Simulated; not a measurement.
The system is RuS.

```
Ru S
1.0
     3.36897    0.00000    0.00000
    -1.68448    2.91761    0.00000
     0.00000    0.00000    3.28795
Ru S
1 1
Direct
  0.00000 0.00000 0.00000
  0.66667 0.33333 0.50000
```

The cell comes from a database or a generator and needn't be the stable form of this composition.

- Program: an electronic-structure code
- Task: relaxation of cell and atoms
- Functional: LDA
- Potentials or basis: built-in PAW
- Cutoff: 420 eV (not typed: the program's choice for these potentials)
- k mesh: 7 × 7 × 6
- Occupations: fermi-dirac, width 0.05 eV
- Spin: no spin polarisation

At the start: volume 16.16 Å³/atom.

Task: Where does the relaxation end?

Result: It ends after 11 steps and the volume is 13.26 Å³/atom (-18.0 %); space group P-6m2 (No. 187, to 0.05 Å).

Step by step:
```tsv
step	energy change (eV)	largest force (eV/Å)	volume (Å³)
1	0.0000	0.0000	32.32
2	-0.4190	0.0000	28.09
3	-0.4293	0.0000	27.10
4	-0.4372	0.0000	27.22
5	-0.4720	0.0000	26.77
6	-0.5122	0.0000	26.33
7	-0.5216	0.0000	26.27
8	-0.5321	0.0000	26.49
9	-0.5323	0.0000	26.51
10	-0.5323	0.0000	26.51
11	-0.5317	0.0000	26.51
```

Final structure:
```
Ru S
1.0
     2.98973    0.00000    0.00000
    -1.49487    2.58919    0.00000
     0.00000    0.00000    3.42504
Ru S
1 1
Direct
  0.00000 0.00000 0.00000
  0.66667 0.33333 0.50000
```

Caveat: the volume moved by over 15 %; the plane-wave basis is chosen anew once the cell has moved, so the energies of steps on either side of that aren't comparable; the PAW data sets come from PBE, with cores solved anew for the run's functional, which leaves a small shift of forces and pressure.

The LDA cell relaxation behind this (2 atoms in its input) needed 10 s (wall time) on 2 threads of Arm Neoverse V1, with a peak memory of 0.3 GiB. Command: `dft run input.yaml --threads 2 --pin off --max-ram 5632MiB --backend cpu --events-out ev --progress --plain --runs-dir out`. The host was shared with other jobs. The program was a development build.
